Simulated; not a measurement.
This script for a search for lower mean-field states of C₂H₂Te, SMILES C1=C[Te]1 with the program, Python API holds a mistake.

`c2h2te.xyz`
```text
5

C    -0.52100   -0.47700   -0.18560
C     0.40260    0.59180    0.04380
Te    0.91000   -1.12890    0.92010
H    -1.43560   -0.67900   -0.67580
H     0.69400    1.61950   -0.14390
```

`c2h2te.py`:
```python
"""Does a wider search find a lower mean-field state of C2H2Te?"""

import dft as az
import numpy as np

mol = az.Crystal.molecule_from_extxyz("c2h2te.xyz")
symbols = [site.symbol for site in mol.cartesian_sites]

start = np.array([site.position_ang for site in mol.cartesian_sites])
for factor in [1.0, 1.3]:
    xyz = (start - start.mean(axis=0)) * factor
    scaled = az.Crystal.molecule()
    for symbol, place in zip(symbols, xyz):
        scaled = scaled.atom(symbol, place.tolist())
    calc = scaled.calculation()
    calc = calc.basis(gaussian="def2-SVP")
    calc = calc.functional("hf")
    calc = calc.charge(0.5)
    calc = calc.spin("collinear")
    for search in ("off", "standard"):
        try:
            summary = calc.scf(lower_state_search=search).run(threads=1).report
        except az.DftError as error:
            print(f"x{factor} search {search}: {type(error).__name__}")
            continue
        state = summary["mean_field"]["state"]
        print(f"all distances x{factor}, search {search:8s} E = {summary['free_energy_ev']:.5f} eV  <S^2> = {abs(state['spin_squared']):.3f}  other states met: {len(summary['mean_field']['others'])}")
```

Output of `python c2h2te.py`:
```text
x1.0 search off: RefusalError
x1.0 search standard: RefusalError
x1.3 search off: RefusalError
x1.3 search standard: RefusalError
```

What is wrong, and how is it mended?

The fault: a molecule's charge must be whole. Mended:

```diff
--- before
+++ after
@@ -17,3 +17,2 @@
     calc = calc.functional("hf")
-    calc = calc.charge(0.5)
     calc = calc.spin("collinear")
```

With that change:

Running `python c2h2te.py` prints:
```text
all distances x1.0, search off      E = -9351.58405 eV  <S^2> = 0.000  other states met: 0
all distances x1.0, search standard E = -9351.96160 eV  <S^2> = 0.610  other states met: 4
all distances x1.3, search off      E = -9344.13213 eV  <S^2> = 0.000  other states met: 0
all distances x1.3, search standard E = -9347.08622 eV  <S^2> = 2.054  other states met: 9
```

Total energies depend on the basis set; only differences at equal settings carry meaning. The count of other states can hold repeated and symmetry-equivalent ends of the search; scaling all distances is a test, and for more than two atoms no physical path. The geometry comes from a force field and isn't relaxed at this level. def2 sets replace the cores of elements past krypton by effective core potentials. The expectation value of S² is noticeably off S(S+1) in at least one run, so that state is spin-contaminated. Processor time in the engine: 34 s on 1 thread of Intel(R) Xeon(R) Processor @ 2.50GHz (Skylake/Cascade Lake), on a shared host, peak memory 0.24 GiB.

(Lines on the test bed's own set-up are left out of the output.)
